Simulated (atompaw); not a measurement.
**Pseudopotential generation for tungsten: PAW (atompaw), PBE**

Aim: build the potential from the settings below, then test how well it stands in for the atom: scattering, ghost states and the plane-wave cutoff that it needs.

The numbers are computed with atompaw 4.2.0.5 (PBE, scalar-relativistic, spin-unpolarised reference atom).

### 1 The atom and the settings

The settings as typed:

- element: tungsten (W, Z = 74)
- type: PAW
- frozen core: [Kr] 4d10 4f14
- valence charge: 14
- reference configuration: 5s2 5p6 5d4 6s2 6p0
- partial waves: 5s (bound): rc 2.72 bohr; 6s (bound): rc 2.80 bohr; 5p (bound): rc 1.60 bohr; 6p (bound, empty): rc 2.80 bohr; 5d (bound): rc 2.80 bohr; 5d channel at 0.9 Ry: rc 2.80 bohr; 5f channel at 0.15 Ry: rc 2.30 bohr
- local potential: bessel scheme, radius 1.90 bohr
- core correction: smooth core density matched at 2.60 bohr
- augmentation charge: sinc compensation charge, radius 2.75 bohr; PAW radius 2.80 bohr; waves and projectors: custom rrkj gramschmidtortho

The nodes and maxima of the atom's own shells, from an earlier all-electron run, set the scale for the radii.

All-electron outer shells of the reference configuration (PBE, scalar-relativistic, ld1.x):

| shell | level (eV) | outermost node (bohr) | outermost maximum (bohr) |
| --- | --- | --- | --- |
| 4d | -238.43 | 0.22 | 0.45 |
| 5s | -79.07 | 0.53 | 0.96 |
| 5p | -43.20 | 0.57 | 1.09 |
| 4f | -33.21 | – | 0.43 |
| 6s | -5.71 | 1.28 | 2.67 |
| 5d | -4.48 | 0.63 | 1.49 |
| 6p | -1.36 | 1.54 | 3.75 |

### 2 Generating the potential

File W.input:

```
W 74
GGA-PBE scalarrelativistic loggrid 2001 logderivrange -8 5 326
6 6 5 4 0 0
6 1 0
5 2 4
0 0 0
c
c
c
c
v
v
c
c
c
v
v
c
c
v
c
3
2.80 2.75 1.90 2.60
n
n
y
0.9
n
y
0.15
n
custom rrkj gramschmidtortho sinc
bessel
2.72
2.80
1.60
2.80
2.80
2.80
2.30
PWSCFOUT
UPFDX 0.0125d0 UPFXMIN -7.d0 UPFZMESH 74.d0
END
```

On the command line:

```console
$ atompaw < W.input > W.log
```

What the program wrote to the file W (summary file):

```text
 Completed calculations for W (AE)

 Exchange-correlation type: GGA, Perdew-Burke-Ernzerhof

 Radial integration grid is logarithmic 
 r0 =   9.2376146E-05 h =   6.8358348E-03   n =      2001 rmax =   8.0000000E+01

 Scalar relativistic calculation

 AEatom converged in  45 iterations
   nz     =  74.00
   delta  =       2.139774971030E-14

 All Electron Orbital energies:         
  n  l      occupancy      energy
  1  0      2.0000000E+00 -5.1080332E+03
  2  0      2.0000000E+00 -8.8162503E+02
  3  0      2.0000000E+00 -2.0304446E+02
  4  0      2.0000000E+00 -4.1888081E+01
  5  0      2.0000000E+00 -5.8117821E+00
  6  0      2.0000000E+00 -4.1990118E-01
  2  1      6.0000000E+00 -7.7093738E+02
  3  1      6.0000000E+00 -1.7027152E+02
  4  1      6.0000000E+00 -3.1140205E+01
  5  1      6.0000000E+00 -3.1752986E+00
  6  1      0.0000000E+00 -1.0004376E-01
  3  2      1.0000000E+01 -1.3260473E+02
  4  2      1.0000000E+01 -1.7524289E+01
  5  2      4.0000000E+00 -3.2929849E-01
  4  3      1.4000000E+01 -2.4406542E+00

 Total energy
   Total                    :   -32285.02749805250642

 ---
 Completed calculations for W (SC)

 Exchange-correlation type: GGA, Perdew-Burke-Ernzerhof

 Radial integration grid is logarithmic 
 r0 =   9.2376146E-05 h =   6.8358348E-03   n =      2001 rmax =   8.0000000E+01

 Scalar relativistic calculation

 SCatom converged in   4 iterations
   nz     =  74.00
   delta  =       1.807289567106E-14

 Valence Electron Orbital energies:         
  n  l      occupancy      energy
   5  0      2.0000000E+00 -5.8117820E+00
   6  0      2.0000000E+00 -4.1990118E-01
   5  1      6.0000000E+00 -3.1752986E+00
   6  1      0.0000000E+00 -1.0004376E-01
   5  2      4.0000000E+00 -3.2929850E-01

 Total energy
   Total                    :   -32285.02749805777421
   Valence                  :     -759.40858007878705

 PAW parameters: 
       lmax =            3
         rc =    2.8078971211369610     
        irc =         1511
   rc_shape =    2.7508987094793875     
    rc_vloc =    1.9017558486705817     
    rc_core =    2.6044957748055020     
   Vloc: truncated form - Vps(r)=A.sin(qr)/r for r<rc
   Projector type: RRKJ pseudization + Gram-Schmidt ortho.
   Sinc^2 compensation charge shape zeroed at   2.7509E+00

 Number of basis functions     7
 No.   n  nodes  l      Energy         Cp coeff         Occ
  1    5    4    0   -0.5811782E+01  0.1000000E+01  0.2000000E+01
  2    6    5    0   -0.4199012E+00 -0.2672420E-02  0.2000000E+01
  3    5    3    1   -0.3175299E+01  0.1000000E+01  0.6000000E+01
  4    6    4    1   -0.1000438E+00  0.8206143E+00  0.0000000E+00
  5    5    2    2   -0.3292985E+00  0.1000000E+01  0.4000000E+01
  6  999    3    2    0.9000000E+00  0.8278721E+00  0.0000000E+00
  7  999    1    3    0.1500000E+00  0.1000000E+01  0.0000000E+00

 Eigenvalues of overlap operator (in the basis of projectors):
    1        1.01681247E-01
    2        4.24971595E-01
    3        1.87119420E+00
    4        5.15289630E+00
    5        1.13309589E+02
    6        1.27598933E+04
    7        7.54941373E+04

 Orbital leakage outside PAW augmentation regions
   orb  is_core?  %out_of_sphere
   1 0    T           0.00
   2 0    T           0.00
   3 0    T           0.00
   4 0    T           0.00
   5 0    F           0.04
   6 0    F          58.07
   2 1    T           0.00
   3 1    T           0.00
   4 1    T           0.00
   5 1    F           0.45
   6 1    F          87.93
   3 2    T          -0.00
   4 2    T           0.00
   5 2    F          18.67
   4 3    T           0.02

 Summary of PAW energies
   Total valence energy     :   -759.40659766527597
   Smooth energy            :     15.79883017474168
   One center               :   -775.20542784001759
   Smooth kinetic           :     37.01930399783021
   Vloc energy              :    -10.00789722712750
   Smooth exch-corr         :    -12.88522165305341
   One-center xc            :   -632.47923170315948
```

Wall time 14 s (1 thread of Intel Xeon 6975P-C, shared host).

All-electron and pseudo partial waves u(r) = r·R(r), from the program's wave files:

```
r (bohr)    5s AE   5s PS
   0.108   0.2284  0.0709
   0.215   0.0919  0.1391
   0.323  -0.5783  0.2042
   0.431  -0.4772  0.2637
   0.538   0.0364  0.3157
   0.646   0.5589  0.3599
   0.754   0.9209  0.3949
   0.862   1.1061  0.4201
   0.969   1.1529  0.4351
   1.077   1.1084  0.4405
   1.185   1.0112  0.4364
   1.292   0.8910  0.4240
   1.400   0.7640  0.4039
   1.508   0.6427  0.3777
   1.615   0.5337  0.3469
   1.723   0.4374  0.3126
   1.831   0.3553  0.2765
   1.938   0.2872  0.2404
   2.046   0.2303  0.2049
   2.154   0.1838  0.1715
   2.262   0.1462  0.1410
   2.369   0.1161  0.1144
   2.477   0.0917  0.0914
   2.585   0.0723  0.0723
   2.692   0.0571  0.0571
   2.800   0.0448  0.0448
```

### 3 Scattering by logarithmic derivatives

Taken from the files of the generation run. The phase is arctan(r·u′/u) with u = r·R, unwrapped, with energies in Ry. A pole is an energy at which the radial function vanishes at the test radius. The pseudo phase is shifted by a multiple of π to meet the all-electron one at the reference energy. Levels narrower than the energy grid can be missing from the poles. The last column is the largest difference on the grid between −1 and +1 Ry.

```tsv
channel	radius (bohr)	reference (Ry)	poles AE	poles PS	window around the reference with phases within 0.05 rad (Ry)	largest difference near zero (rad)
s	2.81	-0.42	-5.82, 1.53	-5.82, 0.40, 4.31	below -0.1	2.495
p	2.81	-0.10	-3.12, 3.02	-3.12, 2.52	below 2.5	0.034
d	2.81	-0.33	0.12	0.12, 4.59	below 2.0	0.003
f	2.81	0.15	-2.43, 3.35	0.70, 4.64	-2.4 to 0.6	3.060
```

Phases (rad) along the scan:

```
E (Ry)    f AE    f PS    d AE    d PS
 -8.00   1.450  -1.691   1.444   1.442
 -7.52   1.447  -1.694   1.440   1.438
 -7.04   1.443  -1.698   1.435   1.433
 -6.56   1.439  -1.702   1.430   1.429
 -6.08   1.435  -1.707   1.425   1.423
 -5.60   1.430  -1.712   1.418   1.416
 -5.12   1.424  -1.717   1.411   1.409
 -4.64   1.418  -1.724   1.403   1.400
 -4.16   1.411  -1.731   1.393   1.390
 -3.68   1.402  -1.739   1.380   1.378
 -3.20   1.392  -1.749   1.365   1.363
 -2.72   1.379  -1.760   1.345   1.343
 -2.24  -1.770  -1.774   1.317   1.315
 -1.76  -1.790  -1.792   1.274   1.271
 -1.28  -1.813  -1.814   1.190   1.187
 -0.80  -1.844  -1.845   0.918   0.915
 -0.32  -1.888  -1.889  -1.000  -1.000
  0.16  -1.960  -1.960  -1.587  -1.588
  0.64  -2.096  -2.180  -1.736  -1.736
  1.12  -2.444  -5.457  -1.852  -1.852
  1.60  -3.482  -6.179  -2.020  -2.026
  2.08  -4.281  -7.126  -2.413  -2.478
  2.56  -4.539  -7.509  -3.466  -3.707
  3.04  -4.659  -7.667  -4.199  -4.336
  3.52  -4.738  -7.751  -4.444  -4.537
  4.00  -4.805  -7.805  -4.556  -4.636
  4.48  -4.881  -7.843  -4.622  -4.700
  4.96  -4.997  -7.874  -4.667  -4.750
```

### 4 Plane-wave convergence, by spherical Bessel functions

A separate test, outside the generator: the pseudo-atom's Hamiltonian at the reference potential is diagonalised in spherical Bessel functions j_l(qr) that vanish at 20 bohr, with q² up to the cutoff.

All-electron valence levels (Ry): 5s -5.8118, 6s -0.4199, 5p -3.1753, 6p -0.1000, 5d -0.3293. The lowest levels of each channel (Ry) by cutoff; the last column sums, over occupied levels, occupation times the distance from the level at 400 Ry. A positive value at high cutoff is not a bound level.

```
cutoff (Ry)     s #1     s #2     p #1     p #2     d #1    f #1  Σ f·Δε (mRy)
          8  -5.8114  -0.4198  -0.5089  -0.0999  -0.3166  0.1093       16050.1
         12  -5.8116  -0.4199  -2.5049  -0.1000  -0.3286  0.1093        4025.3
         15  -5.8117  -0.4199  -2.9531  -0.1000  -0.3291  0.1093        1334.1
         21  -5.8118  -0.4199  -3.1335  -0.1000  -0.3292  0.1093         251.1
         25  -5.8118  -0.4199  -3.1666  -0.1000  -0.3293  0.1093          52.3
         30  -5.8118  -0.4199  -3.1739  -0.1000  -0.3293  0.1093           8.1
         35  -5.8118  -0.4199  -3.1747  -0.1000  -0.3293  0.1093           3.3
         40  -5.8118  -0.4199  -3.1747  -0.1000  -0.3293  0.1093           3.3
         50  -5.8118  -0.4199  -3.1750  -0.1000  -0.3293  0.1093           1.4
         55  -5.8118  -0.4199  -3.1751  -0.1000  -0.3293  0.1093           0.8
         70  -5.8118  -0.4199  -3.1752  -0.1000  -0.3293  0.1093           0.4
        400  -5.8118  -0.4199  -3.1753  -0.1000  -0.3293  0.1093           0.0
```

The sum stays within 10 mRy from 30 Ry and within 1 mRy from 55 Ry. The sum leaves out empty levels, which can need more. Ghost test: no level below the all-electron spectrum of its channel (s, p, d, f tested).

### 5 Summary of results

| quantity | value |
| --- | --- |
| cutoffs for 10 and 1 mRy, occupied levels | 30 Ry and 55 Ry |
| bound ghosts | none found |
| largest phase difference near zero energy, channels read | 3.060 rad |
| lowest eigenvalue of the overlap (Bessel basis) | 0.195 (d) |
| share of valence orbitals outside the PAW sphere | 5s 0 %, 6s 58 %, 5p 0 %, 6p 88 %, 5d 19 % |
| UPF file | written |

In words: The potential is soft on the atom at that tolerance: the looser tolerance needs 30 Ry. The slowest occupied level is 5p: taken alone it needs 35 Ry to come within 1 mRy, against 12 Ry for 5d. It is free of bound ghosts as far as tested. Near zero energy the largest phase difference among the channels read is 3.06 rad, in the f channel. A step near π is an extra or missing state, not a misfit of shape. The pseudo curves have poles with no partner nearby in the atom's: s at 0.40 Ry, f at 0.70 Ry. At positive energy that is a spurious or a displaced resonance. All of this concerns the isolated atom, not yet a solid.
